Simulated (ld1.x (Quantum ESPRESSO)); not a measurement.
**An ultrasoft potential for nickel, from input to tests**

Aim: build the potential from the settings below, then test how well it stands in for the atom: other configurations, scattering, ghost states and the plane-wave cutoff that it needs.

Method: ld1.x (Quantum ESPRESSO) 7.5, PBE, scalar-relativistic.

### 1 Settings

The settings as typed:

```
element                 : nickel (Ni, Z = 28)
type                    : ultrasoft
frozen core             : [Ne]
valence charge          : 18
reference configuration : 3s2 3p6 3d8 4s2 4p0
partial waves           : 3s (bound): rcut 1.00, rcutus 1.30 bohr; 4s (bound): rcut 1.00, rcutus 1.30 bohr; 3p (bound): rcut 1.10, rcutus 1.25 bohr; 4p (bound, empty): rcut 1.10, rcutus 1.25 bohr; 3d (bound): rcut 1.00, rcutus 1.35 bohr; 3d channel at 0.65 Ry: rcut 1.00, rcutus 1.35 bohr
local potential         : all-electron potential smoothed inside 1.05 bohr (lloc = -1)
core correction         : a·sin(br)/r model core, default radius (core density twice the valence density)
augmentation charge     : PSQ, inside the norm-conserving radii
```

### 2 The generation run

Ni.in

```
 &input
   title='Ni', zed=28., rel=1, dft='PBE', iswitch=3,
   config='[Ar] 3d8 4s2 4p0',
   nld=3, rlderiv=1.50, eminld=-10.0, emaxld=5.0, deld=0.04
 /
 &inputp
   pseudotype=3, tm=.true., lloc=-1, rcloc=1.05,
   nlcc=.true.,
   which_augfun='PSQ', rmatch_augfun_nc=.true.,
   file_pseudopw='Ni.UPF', file_wfcaegen='ae.wfc', file_wfcncgen='nc.wfc', file_beta='beta', file_chi='chi', file_wfcusgen='us.wfc'
 /
6
3S  1  0   2.00   0.00  1.00  1.30  0.0
4S  2  0   2.00   0.00  1.00  1.30  0.0
3P  2  1   6.00   0.00  1.10  1.25  0.0
4P  3  1   0.00   0.00  1.10  1.25  0.0
3D  3  2   8.00   0.00  1.00  1.35  0.0
3D  3  2   0.00   0.65  1.00  1.35  0.0
 &test
   configts(1)='3s2 3p6 3d8 4s2 4p0'
 /
```

Run with:

```bash
$ ld1.x < Ni.in > Ni.out
```

Output in Ni.out (without the banner and most projector matrices):

```text
     Program LD1 v.7.5
     --------------------------- All-electron run ----------------------------

     Ni
     scalar relativistic calculation

     atomic number is 28.00
     dft =PBE   lsd =0 sic =0 latt =0  beta=0.20 tr2=1.0E-14
     Exchange-correlation= PBE
                           (   1   4   3   4   0   0   0)
     mesh =1195 r(mesh) =  98.77016 a.u. xmin = -7.00 dx = 0.01250
     1 Ry =  13.60569312 eV, c = 137.03599908

     n l     nl                  e(Ry)          e(Ha)          e(eV)
     1 0     1S 1( 2.00)      -603.5861      -301.7930     -8212.2067
     2 0     2S 1( 2.00)       -72.1633       -36.0817      -981.8319
     2 1     2P 1( 6.00)       -62.0831       -31.0415      -844.6830
     3 0     3S 1( 2.00)        -8.1627        -4.0813      -111.0590
     3 1     3P 1( 6.00)        -5.2469        -2.6235       -71.3877
     3 2     3D 1( 8.00)        -0.6522        -0.3261        -8.8739
     4 0     4S 1( 2.00)        -0.4147        -0.2074        -5.6426
     4 1     4P 1( 0.00)        -0.0900        -0.0450        -1.2251

     final scf error:  5.7E-15 reached in  36 iterations

     Etot =   -3041.077413 Ry,   -1520.538706 Ha,  -41375.966038 eV

     Ekin =    3083.311555 Ry,    1541.655777 Ha,   41950.590818 eV
     Encl =   -7298.922555 Ry,   -3649.461277 Ha,  -99306.900411 eV
     Eh   =    1300.991314 Ry,     650.495657 Ha,   17700.888570 eV
     Exc  =    -126.457726 Ry,     -63.228863 Ha,   -1720.545015 eV

     normalization and overlap integrals

     s(1S/1S) =  1.000000  <r> =   0.0541  <r2> =    0.0039  r(max) =   0.0353
     s(2S/2S) =  1.000000  <r> =   0.2449  <r2> =    0.0708  r(max) =   0.2055
     s(2P/2P) =  1.000000  <r> =   0.2153  <r2> =    0.0569  r(max) =   0.1641
     s(3S/3S) =  1.000000  <r> =   0.7400  <r2> =    0.6327  r(max) =   0.6410
     s(3P/3P) =  1.000000  <r> =   0.7785  <r2> =    0.7159  r(max) =   0.6491
     s(3D/3D) =  1.000000  <r> =   1.0109  <r2> =    1.3884  r(max) =   0.6331
     s(4S/4S) =  1.000000  <r> =   2.8073  <r2> =    9.2343  r(max) =   2.2374
     s(4P/4P) =  1.000000  <r> =   4.3854  <r2> =   23.4935  r(max) =   3.1750

     ------------------------ End of All-electron run ------------------------

     --------------------- Generating US pseudopotential ---------------------

      Generating local potential from pseudized AE potential:
      Matching radius rcloc =   1.0500

      Local pseudo, rcloc= 1.044 Estimated cut-off energy=    22.85 Ry

      Computing core charge for nlcc:

       r > 0.35 : true rho core
       r < 0.35 : rho core = a sin(br)/r    a=  64.69  b=   7.53

      Integrated core pseudo-charge :   4.09
      Wfc-us  3S rcutus= 1.307  Estimated cut-off energy=    32.15 Ry
      Wfc-us  4S rcutus= 1.307  Estimated cut-off energy=    66.12 Ry
      Wfc-us  3P rcutus= 1.243  Estimated cut-off energy=    54.22 Ry
      Wfc-us  4P rcutus= 1.243  Estimated cut-off energy=   100.21 Ry
      Wfc-us  3D rcutus= 1.340  Estimated cut-off energy=    64.55 Ry
      Wfc-us  3D rcutus= 1.340  Estimated cut-off energy=    83.50 Ry

     Q pseudized with Bessel functions
     Expected ecutrho=     404.5789 due to l1=  2   l2=  2

     ------------------- End of pseudopotential generation -------------------

     [... the all-electron block is printed once more ...]


     Computing logarithmic derivative in   1.50918
     Computing logarithmic derivative in   1.50918
     Computing the partial wave expansion
     R is outside the sphere for l=    0 j= 0.00
     R is outside the sphere for l=    0 j= 0.00
     R is outside the sphere for l=    1 j= 0.00
     R is outside the sphere for l=    1 j= 0.00
     R is outside the sphere for l=    2 j= 0.00
     R is outside the sphere for l=    2 j= 0.00

     ---------------------- Testing the pseudopotential ----------------------

     Ni
     scalar relativistic calculation

     atomic number is 28.00   valence charge is 18.00
     dft =PBE   lsd =0 sic =0 latt =0  beta=0.20 tr2=1.0E-14
     mesh =1195 r(mesh) =  98.77016 xmin = -7.00 dx = 0.01250

     n l     nl             e AE (Ry)        e PS (Ry)    De AE-PS (Ry)
     1 0     3S   1( 2.00)       -8.16269       -8.16263       -0.00005
     2 1     3P   1( 6.00)       -5.24690       -5.24685       -0.00005
     3 2     3D   1( 8.00)       -0.65222       -0.65218       -0.00003
     2 0     4S   1( 2.00)       -0.41473       -0.41472       -0.00001
     3 1     4P   1( 0.00)       -0.09004       -0.09004       -0.00001

     eps = 7.0E-16  iter =  6

     Etot =   -3041.077413 Ry,   -1520.538706 Ha,  -41375.966038 eV
     Etotps =  -361.710580 Ry,    -180.855290 Ha,   -4921.323155 eV

     Ekin =      92.240464 Ry,      46.120232 Ha,    1254.995453 eV
     Encl =    -772.132002 Ry,    -386.066001 Ha,  -10505.391075 eV
     Ehrt =     300.430416 Ry,     150.215208 Ha,    4087.564051 eV
     Ecxc =     -53.940721 Ry,     -26.970360 Ha,    -733.900893 eV
     (Ecc =     -16.250184 Ry,      -8.125092 Ha,    -221.095013 eV)
     Epseu=      71.691262 Ry,      35.845631 Ha,     975.409311 eV

     ---------------------- End of pseudopotential test ----------------------
```

Run time: 6.5 s. Hardware: 1 thread, shared host. (Generation and the later configuration tests together.)

All-electron and pseudo partial waves u(r) = r·R(r), from the program's wave files:

| r (bohr) | 4s AE | 4s PS |
| --- | --- | --- |
| 0.068 | 0.0063 | 0.1633 |
| 0.135 | -0.1501 | 0.3124 |
| 0.202 | -0.1463 | 0.4392 |
| 0.270 | -0.0417 | 0.5368 |
| 0.338 | 0.0846 | 0.5974 |
| 0.405 | 0.1864 | 0.6192 |
| 0.473 | 0.2507 | 0.6042 |
| 0.540 | 0.2745 | 0.5572 |
| 0.608 | 0.2646 | 0.4835 |
| 0.675 | 0.2294 | 0.3930 |
| 0.742 | 0.1768 | 0.2927 |
| 0.810 | 0.1125 | 0.1882 |
| 0.878 | 0.0423 | 0.0871 |
| 0.945 | -0.0287 | -0.0055 |
| 1.013 | -0.0998 | -0.0901 |
| 1.080 | -0.1672 | -0.1643 |
| 1.148 | -0.2314 | -0.2311 |
| 1.215 | -0.2901 | -0.2902 |
| 1.283 | -0.3445 | -0.3445 |
| 1.350 | -0.3929 | -0.3929 |
| 1.418 | -0.4368 | -0.4368 |
| 1.485 | -0.4751 | -0.4751 |
| 1.553 | -0.5091 | -0.5091 |
| 1.620 | -0.5380 | -0.5380 |
| 1.688 | -0.5631 | -0.5631 |
| 1.755 | -0.5840 | -0.5840 |

### 3 Transferability test

Ni.test.in

```
 &input
   title='Ni', zed=28., rel=1, dft='PBE', iswitch=2,
   config='[Ar] 3d8 4s2 4p0'
 /
 &test
   file_pseudo='Ni.UPF', nconf=8,
   configts(1)='3s2 3p6 3d8 4s2 4p0',
   configts(2)='3s2 3p6 3d8 4s1 4p0',
   configts(3)='3s2 3p6 3d8 4s0 4p0',
   configts(4)='3s2 3p6 3d7 4s0 4p0',
   configts(5)='3s2 3p6 3d8.5 4s1.5 4p0',
   configts(6)='3s2 3p6 3d8 4s0 4p1',
   configts(7)='3s2 3p6 3d8 4s1.5 4p0',
   configts(8)='3s2 3p6 3d8 4s0 4p2'
 /
```

Run with:

```bash
$ ld1.x < Ni.test.in > Ni.test.out
```

Ni.test.out, the pseudopotential blocks:

```text
     ---------------------- Testing the pseudopotential ----------------------

     Ni
     scalar relativistic calculation

     atomic number is 28.00   valence charge is 18.00
     dft =PBE   lsd =0 sic =0 latt =0  beta=0.20 tr2=1.0E-14
     mesh =1195 r(mesh) =  98.77016 xmin = -7.00 dx = 0.01250

     n l     nl             e AE (Ry)        e PS (Ry)    De AE-PS (Ry)
     1 0     3S   1( 2.00)       -8.16269       -8.16263       -0.00005
     2 1     3P   1( 6.00)       -5.24690       -5.24685       -0.00005
     3 2     3D   1( 8.00)       -0.65222       -0.65218       -0.00003
     2 0     4S   1( 2.00)       -0.41473       -0.41472       -0.00001
     3 1     4P   1( 0.00)       -0.09004       -0.09004       -0.00001

     eps = 7.0E-16  iter =  6

     Etot =   -3041.077413 Ry,   -1520.538706 Ha,  -41375.966038 eV
     Etotps =  -361.710580 Ry,    -180.855290 Ha,   -4921.323155 eV

     Ekin =      92.240464 Ry,      46.120232 Ha,    1254.995453 eV
     Encl =    -772.132002 Ry,    -386.066001 Ha,  -10505.391075 eV
     Ehrt =     300.430416 Ry,     150.215208 Ha,    4087.564051 eV
     Ecxc =     -53.940721 Ry,     -26.970360 Ha,    -733.900893 eV
     (Ecc =     -16.250184 Ry,      -8.125092 Ha,    -221.095013 eV)
     Epseu=      71.691262 Ry,      35.845631 Ha,     975.409311 eV

     ---------------------- End of pseudopotential test ----------------------

     ---------------------- Testing the pseudopotential ----------------------

     Ni
     [...]
     n l     nl             e AE (Ry)        e PS (Ry)    De AE-PS (Ry)
     1 0     3S   1( 2.00)       -8.83216       -8.83133       -0.00083
     2 1     3P   1( 6.00)       -5.91742       -5.91586       -0.00156
     3 2     3D   1( 8.00)       -1.31740       -1.31715       -0.00025
     2 0     4S   1( 1.00)       -0.96899       -0.96898       -0.00001
     3 1     4P   1( 0.00)       -0.55731       -0.56002        0.00271

     eps = 9.1E-15  iter = 10

     Etot =   -3040.392221 Ry,   -1520.196111 Ha,  -41366.643535 eV
     Etotps =  -361.025328 Ry,    -180.512664 Ha,   -4911.999824 eV
     dEtot_ae =       0.685191 Ry
     dEtot_ps =       0.685252 Ry,   Delta E=      -0.000061 Ry

     [...]
     ---------------------- End of pseudopotential test ----------------------

     ---------------------- Testing the pseudopotential ----------------------

     Ni
     [...]
     n l     nl             e AE (Ry)        e PS (Ry)    De AE-PS (Ry)
     1 0     3S   1( 2.00)       -9.60968       -9.60782       -0.00186
     2 1     3P   1( 6.00)       -6.69549       -6.69202       -0.00347
     3 2     3D   1( 8.00)       -2.08483       -2.08433       -0.00050
     2 0     4S   1( 0.00)       -1.59120       -1.59113       -0.00007
     3 1     4P   1( 0.00)       -1.10409       -1.11981        0.01572  !

     eps = 2.2E-15  iter =  9

     Etot =   -3039.116953 Ry,   -1519.558476 Ha,  -41349.292622 eV
     Etotps =  -359.749968 Ry,    -179.874984 Ha,   -4894.647670 eV
     dEtot_ae =       1.960460 Ry
     dEtot_ps =       1.960612 Ry,   Delta E=      -0.000152 Ry

     [...]
     ---------------------- End of pseudopotential test ----------------------

     ---------------------- Testing the pseudopotential ----------------------

     Ni
     [...]
     n l     nl             e AE (Ry)        e PS (Ry)    De AE-PS (Ry)
     1 0     3S   1( 2.00)      -11.06764      -11.07477        0.00713  !
     2 1     3P   1( 6.00)       -8.13681       -8.14705        0.01024  !
     3 2     3D   1( 7.00)       -3.45909       -3.46420        0.00511  !
     2 0     4S   1( 0.00)       -2.46040       -2.46064        0.00024
     3 1     4P   1( 0.00)       -1.87049       -2.04621        0.17572  !

     eps = 9.1E-16  iter = 10

     Etot =   -3036.363194 Ry,   -1518.181597 Ha,  -41311.825830 eV
     Etotps =  -356.994323 Ry,    -178.497162 Ha,   -4857.155209 eV
     dEtot_ae =       4.714218 Ry
     dEtot_ps =       4.716257 Ry,   Delta E=      -0.002039 Ry

     [...]
     ---------------------- End of pseudopotential test ----------------------

     ---------------------- Testing the pseudopotential ----------------------

     Ni
     [...]
     n l     nl             e AE (Ry)        e PS (Ry)    De AE-PS (Ry)
     1 0     3S   1( 2.00)       -7.96282       -7.96084       -0.00198
     2 1     3P   1( 6.00)       -5.05242       -5.04954       -0.00288
     3 2     3D   1( 8.50)       -0.48391       -0.48329       -0.00062
     2 0     4S   1( 1.50)       -0.37029       -0.37041        0.00012
     3 1     4P   1( 0.00)       -0.07149       -0.07419        0.00271

     eps = 5.5E-16  iter = 12

     Etot =   -3041.164337 Ry,   -1520.582169 Ha,  -41377.148706 eV
     Etotps =  -361.797277 Ry,    -180.898639 Ha,   -4922.502728 eV
     dEtot_ae =      -0.086924 Ry
     dEtot_ps =      -0.086697 Ry,   Delta E=      -0.000227 Ry

     [...]
     ---------------------- End of pseudopotential test ----------------------

     ---------------------- Testing the pseudopotential ----------------------

     Ni
     [...]
     n l     nl             e AE (Ry)        e PS (Ry)    De AE-PS (Ry)
     1 0     3S   1( 2.00)       -8.95416       -8.92710       -0.02705  !
     2 1     3P   1( 6.00)       -6.03947       -6.01247       -0.02700  !
     3 2     3D   1( 8.00)       -1.43468       -1.41252       -0.02216  !
     2 0     4S   1( 0.00)       -1.04178       -1.03442       -0.00736  !
     3 1     4P   1( 1.00)       -0.61777       -0.61615       -0.00162

     eps = 8.1E-15  iter = 13

     Etot =   -3039.974426 Ry,   -1519.987213 Ha,  -41360.959135 eV
     Etotps =  -360.611691 Ry,    -180.305845 Ha,   -4906.372001 eV
     dEtot_ae =       1.102987 Ry
     dEtot_ps =       1.098890 Ry,   Delta E=       0.004098 Ry

     [...]
     ---------------------- End of pseudopotential test ----------------------

     ---------------------- Testing the pseudopotential ----------------------

     Ni
     [...]
     n l     nl             e AE (Ry)        e PS (Ry)    De AE-PS (Ry)
     1 0     3S   1( 2.00)       -8.48230       -8.48190       -0.00040
     2 1     3P   1( 6.00)       -5.56705       -5.56631       -0.00074
     3 2     3D   1( 8.00)       -0.97032       -0.97018       -0.00013
     2 0     4S   1( 1.50)       -0.68198       -0.68198       -0.00000
     3 1     4P   1( 0.00)       -0.31049       -0.31106        0.00057

     eps = 1.5E-15  iter = 10

     Etot =   -3040.804182 Ry,   -1520.402091 Ha,  -41372.248545 eV
     Etotps =  -361.437324 Ry,    -180.718662 Ha,   -4917.605314 eV
     dEtot_ae =       0.273231 Ry
     dEtot_ps =       0.273256 Ry,   Delta E=      -0.000025 Ry

     [...]
     ---------------------- End of pseudopotential test ----------------------

     ---------------------- Testing the pseudopotential ----------------------

     Ni
     [...]
     n l     nl             e AE (Ry)        e PS (Ry)    De AE-PS (Ry)
     1 0     3S   1( 2.00)       -8.43277       -8.41155       -0.02122  !
     2 1     3P   1( 6.00)       -5.51766       -5.49757       -0.02009  !
     3 2     3D   1( 8.00)       -0.91464       -0.89771       -0.01692  !
     2 0     4S   1( 0.00)       -0.57727       -0.57262       -0.00465
     3 1     4P   1( 2.00)       -0.20709       -0.20519       -0.00191

     eps = 5.8E-15  iter = 10

     Etot =   -3040.379002 Ry,   -1520.189501 Ha,  -41366.463673 eV
     Etotps =  -361.014052 Ry,    -180.507026 Ha,   -4911.846400 eV
     dEtot_ae =       0.698411 Ry
     dEtot_ps =       0.696529 Ry,   Delta E=       0.001882 Ry

     [...]
     ---------------------- End of pseudopotential test ----------------------
```

Energies count from the reference configuration 3s2 3p6 3d8 4s2 4p0; the error is all-electron less pseudo.

| valence configuration | charge | ΔE all-electron (eV) | error AE − PS (meV) |
| --- | --- | --- | --- |
| 3s2 3p6 3d8 4s1 4p0 | +1 | 9.322 | -0.8 |
| 3s2 3p6 3d8 4s0 4p0 | +2 | 26.673 | -2.1 |
| 3s2 3p6 3d7 4s0 4p0 | +3 | 64.140 | -28 |
| 3s2 3p6 3d8.5 4s1.5 4p0 | 0 | -1.183 | -3.1 |
| 3s2 3p6 3d8 4s0 4p1 | +1 | 15.007 | +56 |
| 3s2 3p6 3d8 4s1.5 4p0 | +0.5 | 3.717 | -0.3 |
| 3s2 3p6 3d8 4s0 4p2 | 0 | 9.502 | +26 |

### 4 Does it scatter like the atom?

Taken from the files of the generation run. The phase is arctan(r·u′/u) with u = r·R, unwrapped, with energies in Ry. A pole is an energy at which the radial function vanishes at the test radius. The pseudo phase is shifted by a multiple of π to meet the all-electron one at the reference energy. Levels narrower than the energy grid can be missing from the poles. Left out: p, where the overlap operator is not positive , so their phases aren't trusted. The last column is the largest difference on the grid between −1 and +1 Ry.

| channel | radius (bohr) | reference (Ry) | poles AE | poles PS | window around the reference with phases within 0.05 rad (Ry) | largest difference near zero (rad) |
| --- | --- | --- | --- | --- | --- | --- |
| s | 1.51 | -0.41 | -7.77 | -7.77 | the whole range | 0.000 |
| d | 1.51 | -0.65 | 0.37 | 0.37 | the whole range | 0.000 |

Phases (rad) along the scan:

| E (Ry) | s AE | s PS | d AE | d PS |
| --- | --- | --- | --- | --- |
| -10.00 | 1.251 | 1.251 | 1.363 | 1.363 |
| -9.52 | 1.194 | 1.195 | 1.357 | 1.357 |
| -9.04 | 1.055 | 1.055 | 1.351 | 1.352 |
| -8.56 | 0.203 | 0.203 | 1.345 | 1.345 |
| -8.08 | -1.400 | -1.400 | 1.338 | 1.339 |
| -7.60 | -1.618 | -1.618 | 1.331 | 1.331 |
| -7.12 | -1.692 | -1.692 | 1.322 | 1.323 |
| -6.64 | -1.733 | -1.733 | 1.313 | 1.313 |
| -6.16 | -1.761 | -1.761 | 1.302 | 1.302 |
| -5.68 | -1.784 | -1.784 | 1.290 | 1.290 |
| -5.20 | -1.805 | -1.804 | 1.275 | 1.275 |
| -4.72 | -1.824 | -1.824 | 1.258 | 1.258 |
| -4.24 | -1.844 | -1.844 | 1.236 | 1.237 |
| -3.76 | -1.865 | -1.864 | 1.209 | 1.209 |
| -3.28 | -1.887 | -1.887 | 1.173 | 1.173 |
| -2.80 | -1.912 | -1.912 | 1.121 | 1.121 |
| -2.32 | -1.941 | -1.941 | 1.038 | 1.038 |
| -1.84 | -1.974 | -1.974 | 0.883 | 0.883 |
| -1.36 | -2.014 | -2.014 | 0.500 | 0.500 |
| -0.88 | -2.063 | -2.063 | -0.487 | -0.487 |
| -0.40 | -2.125 | -2.125 | -1.223 | -1.223 |
| 0.08 | -2.205 | -2.205 | -1.487 | -1.486 |
| 0.56 | -2.312 | -2.311 | -1.612 | -1.612 |
| 1.04 | -2.458 | -2.457 | -1.690 | -1.690 |
| 1.52 | -2.660 | -2.659 | -1.749 | -1.749 |
| 2.00 | -2.932 | -2.929 | -1.799 | -1.799 |
| 2.48 | -3.258 | -3.253 | -1.848 | -1.848 |
| 2.96 | -3.582 | -3.575 | -1.898 | -1.898 |
| 3.44 | -3.847 | -3.840 | -1.955 | -1.955 |
| 3.92 | -4.044 | -4.037 | -2.023 | -2.022 |
| 4.40 | -4.186 | -4.179 | -2.110 | -2.108 |
| 4.88 | -4.289 | -4.283 | -2.227 | -2.223 |

### 5 Plane-wave convergence, by spherical Bessel functions

A separate test, outside the generator: the pseudo-atom's Hamiltonian at the reference potential is diagonalised in spherical Bessel functions j_l(qr) that vanish at 20 bohr, with q² up to the cutoff.

No cutoffs are read. The overlap operator is not positive in p (lowest eigenvalue -134.953), so the test is not defined there. The ghost test is not conclusive.

### 6 What came out

| quantity | value |
| --- | --- |
| cutoffs | not determined |
| bound ghosts | not determined |
| largest test error (AE − PS) | +56 meV, for 3s2 3p6 3d8 4s0 4p1 |
| largest phase difference near zero energy, channels read | 0.000 rad |
| lowest eigenvalue of the overlap (Bessel basis) | -134.953 (p) |
| density cutoff estimated by the generator | 405 Ry |

The overlap operator is not positive definite in p, so a plane-wave run would break down once the basis is large enough. The worst unpolarised test, 3s2 3p6 3d8 4s0 4p1, is off by 56 meV on 15.0 eV; by total energies transferability rates as fair. No cutoffs are read. Ghosts could not be judged. Near zero energy the phases of the channels with partial waves that could be evaluated agree within 0.001 rad. All of this concerns the isolated atom, not yet a solid.
